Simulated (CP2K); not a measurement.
# CH6GaNSi (SMILES [CH2]1N[SiH2][GaH]1): PM6

What is the energy difference between two shapes of CH6GaNSi at PM6? 

The results are computed with CP2K 2026.2.

1 further run of the same task is left out (set aside as unsound or not needed).

## (1) The system as given

CH6GaNSi has 10 atoms, charge 0, and is taken as a singlet. SMILES: `[CH2]1N[SiH2][GaH]1`. The shape comes from a force field and isn't a relaxed structure.

Bond lengths: C1–N2 1.389 Å, N2–Si3 1.792 Å, C1–Ga4 2.344 Å, Si3–Ga4 2.403 Å, C1–H5 1.116 Å, C1–H6 1.170 Å, N2–H7 1.067 Å, Si3–H8 1.530 Å, Si3–H9 1.465 Å, Ga4–H10 1.779 Å. Some angles: C1–N2–Si3 105.6°, N2–C1–Ga4 76.4°, N2–Si3–Ga4 69.0°, C1–Ga4–Si3 64.8°, C1–N2–H7 108.9°, Si3–N2–H7 106.5°, N2–C1–H5 113.6°, N2–C1–H6 111.9°, Ga4–C1–H5 138.0°, Ga4–C1–H6 108.3°.

## (2) Energy and gradient at PM6

File molecule.xyz:

```xyz
10

C     -0.668000     0.983300     0.277000
N      0.559800     0.444900     0.641500
Si     0.546400    -1.239700     0.031500
Ga     0.274400     0.329800    -1.767500
H     -1.507900     0.668200     0.940900
H     -0.664000     2.152100     0.325400
H      1.331700     0.953500     0.108400
H      1.938900    -1.819000     0.288200
H     -0.444700    -2.005600     0.791900
H     -1.283500    -0.518600    -1.634400
```

File qs.inp:

```
&FORCE_EVAL
    METHOD QS
    &DFT
        &QS
            METHOD PM6
            EPS_DEFAULT 1.0E-10
            &SE
                &COULOMB
                    CUTOFF [angstrom] 50
                    RC_RANGE [angstrom] 0
                &END
                &EXCHANGE
                    CUTOFF [angstrom] 50
                    RC_RANGE [angstrom] 0
                &END
            &END
        &END
        &POISSON
            PERIODIC NONE
            POISSON_SOLVER ANALYTIC
        &END
        &SCF
            SCF_GUESS ATOMIC
            EPS_SCF 1.0E-07
            MAX_SCF 100
            ADDED_MOS 4
            &DIAGONALIZATION
                ALGORITHM STANDARD
            &END
            &MIXING
                METHOD DIRECT_P_MIXING
                ALPHA 0.4
            &END
        &END
        &PRINT
            &MOMENTS
                PERIODIC F
                REFERENCE COM
                MAX_MOMENT 1
            &END
            &MO ON
                ENERGIES T
                OCCUPATION_NUMBERS T
                NDIGITS 6
                &EACH
                    QS_SCF 0
                &END
                ADD_LAST NUMERIC
            &END
            &HIRSHFELD OFF
            &END
        &END
    &END
    &SUBSYS
        &CELL
            ABC 11.4 12.2 10.7
            PERIODIC NONE
        &END
        &TOPOLOGY
            COORD_FILE_NAME molecule.xyz
            COORD_FILE_FORMAT XYZ
            &CENTER_COORDINATES
            &END
        &END
    &END
    &PRINT
        &FORCES ON
        &END
    &END
&END
&GLOBAL
    PROJECT qs
    RUN_TYPE ENERGY_FORCE
    PRINT_LEVEL MEDIUM
&END
```

On the command line:

```sh
$ OMP_NUM_THREADS=1 cp2k.psmp -i qs.inp -o qs.out
```

Log:

```text
CP2K| version string:                                       CP2K version 2026.2
 CP2K| Input file name                                                    qs.inp

 GLOBAL| Basis set file name                                           BASIS_SET
 GLOBAL| Potential file name                                           POTENTIAL
 GLOBAL| Coordinate file name                                       molecule.xyz
 GLOBAL| Method name                                                        CP2K
 GLOBAL| Project name                                                         qs
 GLOBAL| Run type                                                   ENERGY_FORCE
 GLOBAL| FFT library                                                       FFTW3
 GLOBAL| Diagonalization library                                       ScaLAPACK
 GLOBAL| Global print level                                               MEDIUM
 GLOBAL| Total number of message passing processes                             1
 GLOBAL| Number of threads for this process                                    1
 GLOBAL| CPU model name                          AMD EPYC 7R43 64-Core Processor

 CELL| Volume [angstrom^3]:                                          1488.156000
 CELL| Vector a [angstrom]:      11.400     0.000     0.000   |a| =    11.400000
 CELL| Vector b [angstrom]:       0.000    12.200     0.000   |b| =    12.200000
 CELL| Vector c [angstrom]:       0.000     0.000    10.700   |c| =    10.700000
 CELL| Angle (b,c), alpha [degree]:                                    90.000000
 CELL| Angle (a,c), beta  [degree]:                                    90.000000
 CELL| Angle (a,b), gamma [degree]:                                    90.000000
 CELL| Numerically orthorhombic:                                             YES
 CELL| Periodicity                                                          NONE

 GENERATE|  Preliminary Number of Bonds generated:                             0
 GENERATE|  Achieved consistency in connectivity generation.

                                   2008 - 2015

 SEMIEMPIRICAL|                             Coulomb Integral cutoff/taper values
 SEMIEMPIRICAL| Cutoff [a.u.]                                             94.486
 SEMIEMPIRICAL| Taper  [a.u.]                                             94.486
 SEMIEMPIRICAL| Range  [a.u.]                                              0.000

 SEMIEMPIRICAL|                            Exchange Integral cutoff/taper values
 SEMIEMPIRICAL| Cutoff [a.u.]                                             94.486
 SEMIEMPIRICAL| Taper  [a.u.]                                             94.486
 SEMIEMPIRICAL| Range  [a.u.]                                              0.000

 ATOMIC KIND INFORMATION

  1. Atomic kind: C                                     Number of atoms:       1

     Orbital Basis Set                                             Carbon_STO-6G

       Number of orbital shell sets:                                           2
       Number of orbital shells:                                               2
       Number of primitive Cartesian functions:                               12
       Number of Cartesian basis functions:                                    4
       Number of spherical basis functions:                                    4
       Norm type:                                                              2

     AE Potential information for                                         Carbon
       Gaussian exponent of the core charge distribution:               3.373250
       Electronic configuration (s p d ...):                       2   2   0   0

  2. Atomic kind: N                                     Number of atoms:       1

     Orbital Basis Set                                           Nitrogen_STO-6G

       Number of orbital shell sets:                                           2
       Number of orbital shells:                                               2
       Number of primitive Cartesian functions:                               12
       Number of Cartesian basis functions:                                    4
       Number of spherical basis functions:                                    4
       Norm type:                                                              2

     AE Potential information for                                       Nitrogen
       Gaussian exponent of the core charge distribution:               3.555556
       Electronic configuration (s p d ...):                       2   3   0   0

  3. Atomic kind: Si                                    Number of atoms:       1

     Orbital Basis Set                                            Silicon_STO-6G

       Number of orbital shell sets:                                           3
       Number of orbital shells:                                               3
       Number of primitive Cartesian functions:                               18
       Number of Cartesian basis functions:                                   10
       Number of spherical basis functions:                                    9
       Norm type:                                                              2

     AE Potential information for                                        Silicon
       Gaussian exponent of the core charge distribution:               1.623245
       Electronic configuration (s p d ...):                       2   2   0   0

  4. Atomic kind: Ga                                    Number of atoms:       1

     Orbital Basis Set                                            Gallium_STO-6G

       Number of orbital shell sets:                                           2
       Number of orbital shells:                                               2
       Number of primitive Cartesian functions:                               12
       Number of Cartesian basis functions:                                    4
       Number of spherical basis functions:                                    4
       Norm type:                                                              2

     AE Potential information for                                        Gallium
       Gaussian exponent of the core charge distribution:               1.259763
       Electronic configuration (s p d ...):                       2   1   0   0

  5. Atomic kind: H                                     Number of atoms:       6

     Orbital Basis Set                                           Hydrogen_STO-6G

       Number of orbital shell sets:                                           1
       Number of orbital shells:                                               1
       Number of primitive Cartesian functions:                                6
       Number of Cartesian basis functions:                                    1
       Number of spherical basis functions:                                    1
       Norm type:                                                              2

     AE Potential information for                                       Hydrogen
       Gaussian exponent of the core charge distribution:              12.500000
       Electronic configuration (s p d ...):                       1   0   0   0

 MOLECULE KIND INFORMATION

 All atoms are their own molecule, skipping detailed information

 TOTAL NUMBERS AND MAXIMUM NUMBERS

  Total number of            - Atomic kinds:                                   5
                             - Atoms:                                         10
                             - Shell sets:                                    15
                             - Shells:                                        15
                             - Primitive Cartesian functions:                 90
                             - Cartesian basis functions:                     28
                             - Spherical basis functions:                     27

  Maximum angular momentum of the orbital basis functions:                     2

 MODULE QUICKSTEP: ATOMIC COORDINATES IN ANGSTROM

   Atom Kind Element         X             Y             Z       Z(eff)     Mass
      1    1 C     6      4.816500      7.010050      6.040300   4.0000  12.0107
      2    2 N     7      6.044300      6.471650      6.404800   5.0000  14.0067
      3    3 Si   14      6.030900      4.787050      5.794800   4.0000  28.0855
[... 6 lines of this table left out ...]
     10    5 H     1      4.201000      5.508150      4.128900   1.0000   1.0079

 SCF PARAMETERS         Density guess:                                    ATOMIC
                        --------------------------------------------------------
                        max_scf:                                             100
                        max_scf_history:                                       0
                        max_diis:                                              4
                        --------------------------------------------------------
                        eps_scf:                                        1.00E-07
                        eps_scf_history:                                0.00E+00
                        eps_diis:                                       1.00E-01
                        eps_eigval:                                     1.00E-05
                        --------------------------------------------------------
                        level_shift [a.u.]:                             0.000000
                        added MOs                                         4    0
                        --------------------------------------------------------
                        Mixing method:                           DIRECT_P_MIXING
                        --------------------------------------------------------
                        No outer SCF

 PW_GRID| Information for grid number                                          1
 PW_GRID| Cutoff [a.u.]                                                      1.0
 PW_GRID| spherical cutoff:                                                   NO
 PW_GRID|   Bounds   1             -4       4                Points:           9
 PW_GRID|   Bounds   2             -6       5                Points:          12
 PW_GRID|   Bounds   3             -4       4                Points:           9
 PW_GRID| Volume element (a.u.^3)   10.33         Volume (a.u.^3)     10042.5746
 PW_GRID| Grid span                                                    FULLSPACE

 POISSON| Solver                                                        ANALYTIC
 POISSON| Periodicity                                                       NONE

 Extrapolation method: initial_guess

 Number of electrons:                                                         22
 Number of occupied orbitals:                                                 11
 Number of molecular orbitals:                                                15

 Number of orbital functions:                                                 27
 Number of independent orbital functions:                                     27

 SCF WAVEFUNCTION OPTIMIZATION

  Step     Update method      Time    Convergence         Total energy    Change
  ------------------------------------------------------------------------------
     1 P_Mix/Diag. 0.40E+00    0.0     1.09617403       -13.1944420764 -1.32E+01
     2 P_Mix/Diag. 0.40E+00    0.0     0.64756227       -15.0454759266 -1.85E+00
     3 P_Mix/Diag. 0.40E+00    0.0     0.38009318       -16.4088911633 -1.36E+00
     4 P_Mix/Diag. 0.40E+00    0.0     0.22118731       -17.3215466087 -9.13E-01
     5 P_Mix/Diag. 0.40E+00    0.0     0.12699889       -17.9049577753 -5.83E-01
     6 P_Mix/Diag. 0.40E+00    0.0     0.07134265       -18.2688803849 -3.64E-01
     7 DIIS/Diag.  0.38E-02    0.0     0.10165410       -18.4928222948 -2.24E-01
     8 P_Mix/Diag. 0.40E+00    0.0     0.00367909       -18.8417685261 -3.49E-01
     9 DIIS/Diag.  0.36E-03    0.0     0.00638276       -18.8417874472 -1.89E-05
    10 DIIS/Diag.  0.83E-03    0.0     0.00618921       -18.8418620145 -7.46E-05
    11 DIIS/Diag.  0.95E-03    0.0     0.00100091       -18.8418194203  4.26E-05
    12 DIIS/Diag.  0.90E-03    0.0     0.00007953       -18.8418296948 -1.03E-05
    13 DIIS/Diag.  0.91E-03    0.0     0.00978112       -18.8418292661  4.29E-07
    14 DIIS/Diag.  0.37E-03    0.0     0.00352672       -18.8418983584 -6.91E-05
    15 DIIS/Diag.  0.11E-03    0.0     0.00086845       -18.8419058575 -7.50E-06
    16 DIIS/Diag.  0.38E-04    0.0     0.00046157       -18.8419063417 -4.84E-07
    17 DIIS/Diag.  0.66E-05    0.0     0.00006027       -18.8419064178 -7.61E-08
    18 DIIS/Diag.  0.40E-05    0.0     0.00002106       -18.8419064208 -3.01E-09
    19 DIIS/Diag.  0.17E-05    0.0     0.00001263       -18.8419064216 -7.56E-10
    20 DIIS/Diag.  0.88E-06    0.0     0.00001037       -18.8419064217 -1.65E-10
    21 DIIS/Diag.  0.34E-06    0.0     0.00000274       -18.8419064218 -5.72E-11
    22 DIIS/Diag.  0.14E-06    0.0     0.00000046       -18.8419064218 -5.30E-12
    23 DIIS/Diag.  0.91E-07    0.0     0.00000021       -18.8419064218 -3.87E-13
    24 DIIS/Diag.  0.71E-07    0.0     0.00000051       -18.8419064218 -1.31E-13
    25 DIIS/Diag.  0.47E-07    0.0     0.00000048       -18.8419064218 -1.49E-13
    26 DIIS/Diag.  0.52E-07    0.0     0.00000015       -18.8419064218 -4.62E-14
    27 DIIS/Diag.  0.40E-07    0.0     0.00000009       -18.8419064218 -2.13E-14

  *** SCF run converged in    27 steps ***

  Core-core repulsion energy [eV]:                           1183.65983313484253
  Core Hamiltonian energy [eV]:                              -793.36669881815749
  Two-electron integral energy [eV]:                        -1806.01496509888534
  Electronic energy [eV]:                                   -1696.37418136760016

  Total energy [eV]:                                         -512.71434823275774

  Atomic reference energy [eV]:                               516.65267793625617
  Heat of formation [kcal/mol]:                                90.82004770097009

 MO| EIGENVALUES AND OCCUPATION NUMBERS
 MO|
 MO|  Index      Eigenvalue [a.u.]        Eigenvalue [eV]             Occupation
 MO|      1              -1.192140             -32.439785               2.000000
 MO|      2              -0.819669             -22.304328               2.000000
 MO|      3              -0.699047             -19.022041               2.000000
[... 11 lines of this table left out ...]
 MO|     15               0.023480               0.638917               0.000000
 MO| Sum:                                                              22.000000
 MO| E(Fermi):           -0.283378 a.u.         -7.711106 eV
 MO| Band gap:            0.230606 a.u.          6.275110 eV

 POPULATION ANALYSIS

  # Atom   Element   Kind        Atomic population                    Net charge
       1      C         1                 4.329436                     -0.329436
       2      N         2                 5.316676                     -0.316676
       3      Si        3                 3.586187                      0.413813
[... 6 lines of this table left out ...]
      10      H         5                 0.952951                      0.047049
 # Total charge                          22.000000                     -0.000000

 SE_DIPOLE| Dipole type                                             non-periodic
 SE_DIPOLE| Moment [a.u.]           0.41803922       0.83853617      -1.10557324
 SE_DIPOLE| Moment [Debye]          1.06254961       2.13134615      -2.81008661
 SE_DIPOLE| Derivative [a.u.]       0.00000000       0.00000000       0.00000000

 ENERGY| Total FORCE_EVAL ( QS ) energy [hartree]            -18.841906421794327

 FORCES| Atomic forces [hartree/bohr]
 FORCES|   Atom     x               y               z               |f|
 FORCES|      1 -1.13279347E-02  6.69439138E-02  2.53833798E-02   7.24853479E-02
 FORCES|      2  1.65202516E-02 -6.68981410E-03 -1.31417235E-02   2.21444625E-02
 FORCES|      3  1.98740539E-02  9.60159500E-04 -5.02821314E-02   5.40758048E-02
[... 7 lines of this table left out ...]
 FORCES| Sum    -3.60822483E-16  1.73472348E-17  4.23272528E-16
 FORCES| Total atomic force                                       5.56465115E-16

 MEMORY| Estimated peak process memory [MiB]                                 188

 -------------------------------------------------------------------------------
 ----                             MULTIGRID INFO                            ----
 -------------------------------------------------------------------------------
 total grid count     :          3660              cutoff [a.u.]            1.00

 -------------------------------------------------------------------------------
 -                                                                             -
 -                                T I M I N G                                  -
 -                                                                             -
 -------------------------------------------------------------------------------
 SUBROUTINE                       CALLS  ASD         SELF TIME        TOTAL TIME
                                MAXIMUM       AVERAGE  MAXIMUM  AVERAGE  MAXIMUM
 CP2K                                 1  1.0    0.005    0.005    0.077    0.077
 qs_forces                            1  2.0    0.000    0.000    0.063    0.063
 qs_energies                          1  3.0    0.000    0.000    0.060    0.060
 scf_env_do_scf                       1  4.0    0.000    0.000    0.058    0.058
 scf_env_do_scf_inner_loop           27  5.0    0.001    0.001    0.058    0.058
 qs_scf_new_mos                      27  6.0    0.000    0.000    0.042    0.042
 calculate_dm_sparse                 27  7.0    0.000    0.000    0.024    0.024
 cp_dbcsr_plus_fm_fm_t               27  8.0    0.000    0.000    0.024    0.024
 dbcsr_multiply_generic              27  9.0    0.001    0.001    0.018    0.018
 rebuild_ks_matrix                   28  6.9    0.000    0.000    0.013    0.013
 build_se_fock_matrix                28  7.9    0.000    0.000    0.013    0.013
 qs_ks_update_qs_env                 27  6.0    0.000    0.000    0.012    0.012
 make_m2s                            54 10.0    0.001    0.001    0.010    0.010
 build_fock_matrix_coulomb           28  8.9    0.003    0.003    0.009    0.009
 eigensolver_simple                  27  7.0    0.001    0.001    0.007    0.007
 -------------------------------------------------------------------------------

 -------------------------------------------------------------------------------
```

Wall time 1.2 s (1 thread of AMD EPYC 7R43 (Zen 3), shared host); peak memory 0.18 GiB.

[end of part 1 of 2]
